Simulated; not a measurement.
# Mg2TeS (ordered alloy on rocksalt lattice): optics inputs, tried as typed

Aim: run 2 optics inputs for Mg2TeS (ordered alloy on rocksalt lattice) as typed, and read from each log whether it ends well.

Method: plane waves, PAW; the settings change from run to run, as each input shows.

## 1. The system as given

Symmetry: R-3m, No. 166, trigonal system. Conventional cell: a = 3.948 Å, b = 3.948 Å, c = 19.403 Å, α = 90.00°, β = 90.00°, γ = 120.00°. S (site symmetry -3m) is surrounded by 6 Mg at 2.70 Å. Around Te (site symmetry -3m) lie 6 Mg at 2.90 Å. Mg (site symmetry 3m) is surrounded by 3 S at 2.70 Å and 3 Te at 2.90 Å.

As a file:

```cif
data_structure
_symmetry_space_group_name_H-M 'R-3m:H'
_symmetry_Int_Tables_number 166
_cell_length_a 3.9482
_cell_length_b 3.9482
_cell_length_c 19.4030
_cell_angle_alpha 90.000
_cell_angle_beta 90.000
_cell_angle_gamma 120.000
_cell_volume 261.94
loop_
_atom_site_label
_atom_site_type_symbol
_atom_site_symmetry_multiplicity
_atom_site_Wyckoff_symbol
_atom_site_fract_x
_atom_site_fract_y
_atom_site_fract_z
_atom_site_occupancy
S1 S 3 a 0.00000 0.00000 0.00000 1
Te1 Te 3 b 0.66667 0.33333 0.83333 1
Mg1 Mg 6 c 0.33333 0.66667 0.92532 1
```

The cell was relaxed beforehand with r2SCAN; those runs aren't shown. No run includes spin-orbit coupling, which matters for Te.

For scale, an earlier run with the standard settings (PBE, 6×6×6, gaussian width 0.1 eV, scissors 0 eV) gave ε∞ 8.15 (xx, yy), 7.81 (zz); tallest peak of ε₂: 16.8 at 4.80 eV.

## 2. Input 1

The input, input.yaml:

```yaml
crystal:
  lattice:
    - [1.9741106305, 1.1397533039, 6.4676540029]
    - [-1.9741106305, 1.1397533039, 6.4676540029]
    - [0.0, -2.2795066078, 6.4676540029]
  atoms:
    - { symbol: S, position: [1.0, 0.0, 0.0] }
    - { symbol: Te, position: [0.5, 0.5, 0.5] }
    - { symbol: Mg, position: [0.2586497307, 0.2586497307, 0.2586497307] }
    - { symbol: Mg, position: [0.7413502693, 0.7413502693, 0.7413502693] }
kpoints:
  mp_grid: { grid: [6, 6, 6] }
hamiltonian:
  xc: r2scan
scf:
  occupations: { method: fixed }
output:
  optics:
    e_range: [0, 6]
    de: 0.1
    sigma: -0.1
    scissors: 1.0
    scheme: fermi_dirac
    bands: scf
```

Command:

```sh
> dft run input.yaml --threads 4 --pin off --max-ram 3686MiB --backend cpu --events-out ev --progress --plain --runs-dir out
```

The log of the run:

```text
Error: invalid value for `output.optics.sigma`: must be finite and > 0; got -0.1 eV
```

Wall time 0.13 s (4 threads of Arm Neoverse V1, shared host); peak memory 0.092 GiB.

Diagnosis: Refused before any calculation. The broadening is negative. Cure: type a small positive width, such as 0.1 eV.

## 3. Input 2

Edit input.yaml of step 2 so:

```diff
@@ -13,3 +13,3 @@
 hamiltonian:
-  xc: r2scan
+  xc: pbesol
 scf:
@@ -18,7 +18,8 @@
   optics:
-    e_range: [0, 6]
+    e_range: [0, 30]
     de: 0.1
-    sigma: -0.1
-    scissors: 1.0
+    sigma: 0.15
+    scissors: 0
     scheme: fermi_dirac
-    bands: scf
+    bands: { spectra_wanted_up_to: 30 }
+    eta: 0.1
```

Command:

```sh
> dft run input.yaml --threads 4 --pin off --max-ram 3686MiB --backend cpu --events-out ev --progress --plain --runs-dir out
```

The log of the run:

```text
Error: YAML parse error: error: line 25 column 5: unknown field `eta`, expected one of e_range, de, sigma, scheme, scissors, drude_damping, nscf_kmesh, kdotp_interpolation, bands, direct_gap_floor, off_mesh_gap_check, smearing_carriers
  --> <input>:25:5
   |
23 |     scheme: fermi_dirac
24 |     bands: { spectra_wanted_up_to: 30 }
25 |     eta: 0.1
   |     ^ unknown field `eta`, expected one of e_range, de, sigma, scheme, scissors, drude_damping, nscf_kmesh, kdotp_interpolation, bands, direct_gap_floor, off_mesh_gap_check, smearing_carriers
26 | checkpoint: { write: ck, compress: false, write_wavefunctions: false,…
   |
```

Wall time 0.02 s (4 threads of Arm Neoverse V1, shared host); peak memory 0.022 GiB.

What is wrong: Refused before any calculation. Optics has no key eta. Fix: remove it; the width is sigma.

## 4. Summary

| input | settings | ended | fault | time |
| --- | --- | --- | --- | --- |
| 1 | r2SCAN, 6×6×6, fermi-dirac width -0.1 eV, scissors 1 eV | refused | the broadening is negative | 0.13 s |
| 2 | PBEsol, 6×6×6, fermi-dirac width 0.15 eV, scissors 0 eV | refused | optics has no key eta | 0.02 s |

2 refused. No run passed without a fault or warning, so no result is quoted.
